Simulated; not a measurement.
**CH4AlFOSi: vertical spin-state energies from a Python script**

Which spin state of CH4AlFOSi lies lowest at this geometry? A script is to give vertical spin-state energies; the system is CH4AlFOSi. SMILES: [F][Al]1[O]C[SiH2]1.

Program: an electronic-structure code through its Python package. Level of theory: PBE+D3(BJ)/def2-SVP. These are calculated values, not measurements.

### 1 The structure

Bond lengths: F1–Al2 1.800 Å, Al2–O3 1.865 Å, O3–C4 1.476 Å, Al2–Si5 2.302 Å, C4–Si5 1.845 Å, C4–H6 1.149 Å, C4–H7 1.079 Å, Si5–H8 1.508 Å, Si5–H9 1.406 Å. Angles (14 of 16 angles, heavy atoms first): F1–Al2–O3 134.0°, F1–Al2–Si5 128.4°, O3–Al2–Si5 78.1°, Al2–O3–C4 100.4°, O3–C4–Si5 105.2°, Al2–Si5–C4 76.0°, O3–C4–H6 103.5°, O3–C4–H7 110.6°, Si5–C4–H6 110.9°, Si5–C4–H7 114.4°, Al2–Si5–H8 114.3°, Al2–Si5–H9 115.2°, C4–Si5–H8 110.3°, C4–Si5–H9 114.1°.

The script holds or builds the structure itself.

### 2 The code

spin_ch4alfosi.py reads:

```python
import warnings

import dft
from ase import Atoms

BASIS_SET = "def2-SVP"
FUNCTIONAL = "pbe"
VDW = "d3bj"

warnings.simplefilter("ignore", dft.DeckWarning)

atoms = Atoms(["F", "Al", "O", "C", "Si", "H", "H", "H", "H"], positions=[
    (-1.8521, -2.5726, 0.7655),
    (-0.7697, -1.1458, 0.9479),
    (-1.0482, 0.6985, 0.9641),
    (-0.0281, 1.1318, -0.0103),
    (0.8735, -0.4069, -0.4849),
    (-0.6505, 1.5291, -0.8905),
    (0.5969, 1.9027, 0.4124),
    (2.2595, -0.4043, 0.1097),
    (0.7072, -0.7787, -1.831),
])
system = dft.Crystal.molecule_from_ase(atoms)

setup = (
    system.calculation()
    .basis(gaussian=BASIS_SET)
    .functional(FUNCTIONAL, dispersion=VDW)
)
found = {}
for unpaired in [0, 2]:
    report = setup.spin("collinear", total=unpaired).run(threads=1, backend="cpu").report
    s = unpaired / 2
    found[unpaired] = report["free_energy_ev"]
    print(f"2S+1 = {unpaired + 1}: E = {found[unpaired]:.5f} eV, <S^2> = {abs(report['mean_field']['state']['spin_squared']):.3f} (pure state {s * (s + 1):.2f})")
lowest = min(found, key=found.get)
for unpaired, e in found.items():
    print(f"multiplicity {unpaired + 1}: {96.485332 * (e - found[lowest]):.1f} kJ/mol above the lowest")
```

### 3 The input behind the calls

The package turns the script's settings into the engine's input (first run):

```yaml
crystal:
  periodic: [false, false, false]
  atoms:
    - { symbol: F, position_ang: [-1.8521, -2.5726, 0.7655] }
    - { symbol: Al, position_ang: [-0.7697, -1.1458, 0.9479] }
    - { symbol: O, position_ang: [-1.0482, 0.6985, 0.9641] }
    - { symbol: C, position_ang: [-0.0281, 1.1318, -0.0103] }
    - { symbol: Si, position_ang: [0.8735, -0.4069, -0.4849] }
    - { symbol: H, position_ang: [-0.6505, 1.5291, -0.8905] }
    - { symbol: H, position_ang: [0.5969, 1.9027, 0.4124] }
    - { symbol: H, position_ang: [2.2595, -0.4043, 0.1097] }
    - { symbol: H, position_ang: [0.7072, -0.7787, -1.831] }
basis:
  gaussian:
    orbitals: def2-SVP
hamiltonian:
  xc: pbe
  dispersion: d3bj
magnetization:
  spin_polarized: true
  initial_magnetization: 0.0
```

### 4 Running it

The run is started by

```console
$ python spin_ch4alfosi.py
```

Log:

```text
2S+1 = 1: E = -20318.96838 eV, <S^2> = 0.000 (pure state 0.00)
2S+1 = 3: E = -20315.81835 eV, <S^2> = 2.004 (pure state 2.00)
multiplicity 1: 0.0 kJ/mol above the lowest
multiplicity 3: 303.9 kJ/mol above the lowest
```

It took 16 s on 1 thread of Arm Neoverse V2, shared host; peak memory 0.25 GiB.

### 5 Inputs of later runs

The engine's inputs for the other runs:

Run 2, against run 1:

```diff
@@ -21 +21 @@
-  initial_magnetization: 0.0
+  initial_magnetization: 2.0
```

### 6 What each run gave

The 2 runs, in the order started:

```csv
run,2S+1,energy from run 1 (eV),<S²>,SCF cycles,CPU time (s)
1,1,0.0000,0.00,19,4.8
2,3,3.1500,2.00,54,11
```

### 7 Results

| quantity | value |
| --- | --- |
| runs compared | 2 |
| lowest | run 1 (2S+1 = 1) |
| next above it by | 3.150 eV |

In order: multiplicity 1 (+0.00 eV) and multiplicity 3 (+3.15 eV), all at the one geometry. The geometry is a force-field or estimated start, not a minimum of this method, and the basis set is short of its limit. All parts are taken at fixed geometry, without zero-point energy.
